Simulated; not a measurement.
# BFGeH4S: rigid torsion scan, by script

Aim: a rigid torsion scan, for BFGeH4S, run from a script. SMILES: B[S][GeH2][F].

Computed with the Python package of the program. Level of theory: PBE0+D4/def2-SVP.

### Step 1. The system

Bond lengths: B1–S2 1.860 Å, S2–Ge3 2.193 Å, Ge3–F4 1.777 Å, B1–H5 1.163 Å, B1–H6 1.256 Å, Ge3–H7 1.550 Å, Ge3–H8 1.598 Å. Angles: B1–S2–Ge3 90.9°, S2–B1–H5 124.3°, S2–B1–H6 117.9°, H5–B1–H6 117.7°, S2–Ge3–F4 112.4°, S2–Ge3–H7 112.2°, S2–Ge3–H8 111.3°, F4–Ge3–H7 108.0°, F4–Ge3–H8 105.6°, H7–Ge3–H8 106.9°.

The script holds or builds the structure itself.

### Step 2. Script

Contents of torsion_bfgeh4s.py:

```python
# -*- coding: utf-8 -*-
"""Rigid torsion scan of BFGeH4S."""

from dataclasses import dataclass

import dft as az
from ase import Atoms


@dataclass(frozen=True)
class Options:
    basis_set: str = "def2-SVP"
    xc: str = "pbe0"
    vdw: str = "d4"
    fmax: float = 0.02


settings = Options()

atoms = Atoms(["B", "S", "Ge", "F", "H", "H", "H", "H"], positions=[
    [-0.9022, -0.0502, -1.4229],
    [-1.2517, -0.8745, 0.2079],
    [0.5946, -0.0521, 1.0596],
    [0.881, -0.6134, 2.7208],
    [-0.3366, -0.5559, -2.3038],
    [-1.3644, 1.1029, -1.6108],
    [0.5953, 1.4977, 1.0707],
    [1.8762, -0.5118, 0.2227],
])

# start the scan from a relaxed geometry
first = (
    az.Crystal.molecule_from_ase(atoms).calculation()
    .basis(gaussian=settings.basis_set)  # atom-centred Gaussian functions
    .functional(settings.xc, dispersion=settings.vdw)
    .scf(lower_state_search="light")
    .relax(force_tolerance=settings.fmax, max_steps=80)
)
atoms.positions = first.run().report["positions_ang"]

start = atoms.get_dihedral(2, 1, 0, 4)
energies = {}
for turn in range(0, 360, 30):
    turned = atoms.copy()
    turned.set_dihedral(2, 1, 0, 4, start + turn, indices=[0, 4, 5])
    base = (
        az.Crystal.molecule_from_ase(turned).calculation()
        .basis(gaussian=settings.basis_set)  # atom-centred Gaussian functions
        .functional(settings.xc, dispersion=settings.vdw)
        .scf(lower_state_search="light")
    )
    energies[round((start + turn) % 360)] = base.run().report["free_energy_ev"]
floor = min(energies.values())
print("dihedral Ge2-S1-B0-H4 (deg)   E - E(min) (eV)")
for angle, e in sorted(energies.items()):
    print(f"{angle:8d} {(e - floor):14.3f}  " + "#" * int(30 * (e - floor) / max(max(energies.values()) - floor, 1e-9)))
```

### Step 3. The input behind the calls

The engine receives this input (first run):

```yaml
crystal:
  periodic: [false, false, false]
  atoms:
    - { symbol: B, position_ang: [-0.9022, -0.0502, -1.4229] }
    - { symbol: S, position_ang: [-1.2517, -0.8745, 0.2079] }
    - { symbol: Ge, position_ang: [0.5946, -0.0521, 1.0596] }
    - { symbol: F, position_ang: [0.881, -0.6134, 2.7208] }
    - { symbol: H, position_ang: [-0.3366, -0.5559, -2.3038] }
    - { symbol: H, position_ang: [-1.3644, 1.1029, -1.6108] }
    - { symbol: H, position_ang: [0.5953, 1.4977, 1.0707] }
    - { symbol: H, position_ang: [1.8762, -0.5118, 0.2227] }
basis:
  gaussian:
    orbitals: def2-SVP
hamiltonian:
  xc: pbe0
  dispersion: d4
scf:
  lower_state_search: light
relax:
  f_tol: 0.02
  max_steps: 80
```

### Step 4. Launch

Run with:

```sh
$ python torsion_bfgeh4s.py
```

Standard output:

```text
dihedral Ge2-S1-B0-H4 (deg)   E - E(min) (eV)
       1          0.029  #
      31          0.173  #######
      61          0.510  #####################
      91          0.704  #############################
     121          0.486  ####################
     151          0.145  ######
     181          0.000
     211          0.150  ######
     241          0.497  #####################
     271          0.706  ##############################
     301          0.501  #####################
     331          0.170  #######
```

Wall time 4.2 min (1 thread of Arm Neoverse V1, shared host); peak memory 0.29 GiB.

### Step 5. Path of the relaxation of run 0

The steps of the relaxation:

| step | energy from step 1 (eV) | largest force component (eV/Å) |
| --- | --- | --- |
| 1 | 0.0000 | 1.7469 |
| 2 | -0.1386 | 1.0917 |
| 3 | -0.1859 | 1.0458 |
| 4 | -0.2116 | 0.3510 |
| 5 | -0.2222 | 0.2638 |
| 6 | -0.2807 | 0.5541 |
| 7 | -0.4036 | 0.6855 |
| 8 | -0.5404 | 0.7074 |
| 9 | -0.7269 | 0.6691 |
| 10 | -0.8546 | 0.3387 |
| 11 | -0.9342 | 0.2177 |
| 12 | -0.9446 | 0.1340 |
| 13 | -0.9487 | 0.1133 |
| 14 | -0.9505 | 0.1229 |
| 15 | -0.9512 | 0.0982 |
| 16 | -0.9525 | 0.0300 |
| 17 | -0.9473 | 0.3784 |
| 18 | -0.9545 | 0.1389 |
| 19 | -0.9561 | 0.1999 |
| 20 | -0.9583 | 0.2247 |
| 21 | -0.9048 | 0.9675 |
| 22 | -0.9643 | 0.1650 |
| 23 | -0.9690 | 0.2069 |
| 24 | -0.9688 | 0.3724 |
| 25 | -0.9735 | 0.1112 |
| 26 | -0.9770 | 0.1011 |
| 27 | -0.9795 | 0.2185 |
| 28 | -0.9300 | 0.7386 |
| 29 | -0.9845 | 0.0618 |
| 30 | -0.9841 | 0.0605 |
| 31 | -0.9852 | 0.0273 |
| 32 | -0.9860 | 0.0386 |
| 33 | -0.9867 | 0.0864 |
| 34 | -0.9869 | 0.0777 |
| 35 | -0.9828 | 0.2548 |
| 36 | -0.9872 | 0.0031 |
| 37 | -0.9873 | 0.0137 |

Step 1 is the start. Steps 17, 21, 24, 28, 30, 35 were tried and not accepted.

Before: Bond lengths: B1–S2 1.860 Å, S2–Ge3 2.193 Å, Ge3–F4 1.777 Å, B1–H5 1.163 Å, B1–H6 1.256 Å, Ge3–H7 1.550 Å, Ge3–H8 1.598 Å. Angles: B1–S2–Ge3 90.9°, S2–B1–H5 124.3°, S2–B1–H6 117.9°, H5–B1–H6 117.7°, S2–Ge3–F4 112.4°, S2–Ge3–H7 112.2°, S2–Ge3–H8 111.3°, F4–Ge3–H7 108.0°, F4–Ge3–H8 105.6°, H7–Ge3–H8 106.9°.

After: Bond lengths: B1–S2 1.782 Å, S2–Ge3 2.230 Å, Ge3–F4 1.741 Å, B1–H5 1.204 Å, B1–H6 1.206 Å, Ge3–H7 1.532 Å, Ge3–H8 1.534 Å. Angles: B1–S2–Ge3 100.8°, S2–B1–H5 116.0°, S2–B1–H6 121.8°, H5–B1–H6 122.2°, S2–Ge3–F4 107.9°, S2–Ge3–H7 110.5°, S2–Ge3–H8 108.8°, F4–Ge3–H7 106.6°, F4–Ge3–H8 106.2°, H7–Ge3–H8 116.4°.

Run 0 is this relaxation; the runs after it count from 1.

### Step 6. The runs side by side

From the records of these 12 runs:

```csv
run,turn (°),energy from run 1 (eV),SCF cycles,CPU time (s)
1,0,0.0000,17,3.6
2,30,0.1499,17,3.6
3,60,0.4969,17,3.7
4,90,0.7058,17,3.7
5,120,0.5009,17,3.7
6,150,0.1700,17,3.6
7,180,0.0289,17,3.6
8,210,0.1731,17,3.6
9,240,0.5097,17,3.6
10,270,0.7044,17,3.6
11,300,0.4864,17,3.6
12,330,0.1453,17,3.6
```

### Step 7. Outcome

```
              quantity     value
         runs compared        12
       range of energy  0.706 eV
lowest point, turn (°)         0
```

**Reading.** The lowest point is at 181° and the highest at 271°, 0.706 eV (68.1 kJ/mol) above it, with the rest of the molecule held. Run 0: After 30 moves the largest shift is 1.624 Å, of atom 2 (S). So large a move can change the bonding: the results belong to the relaxed structure. The scan is rigid and the energies are electronic, in a modest basis. With rigid groups the curve can differ much from the relaxed path, the start wasn't checked as a minimum of this torsion, and equivalent turns needn't return to the same energy.
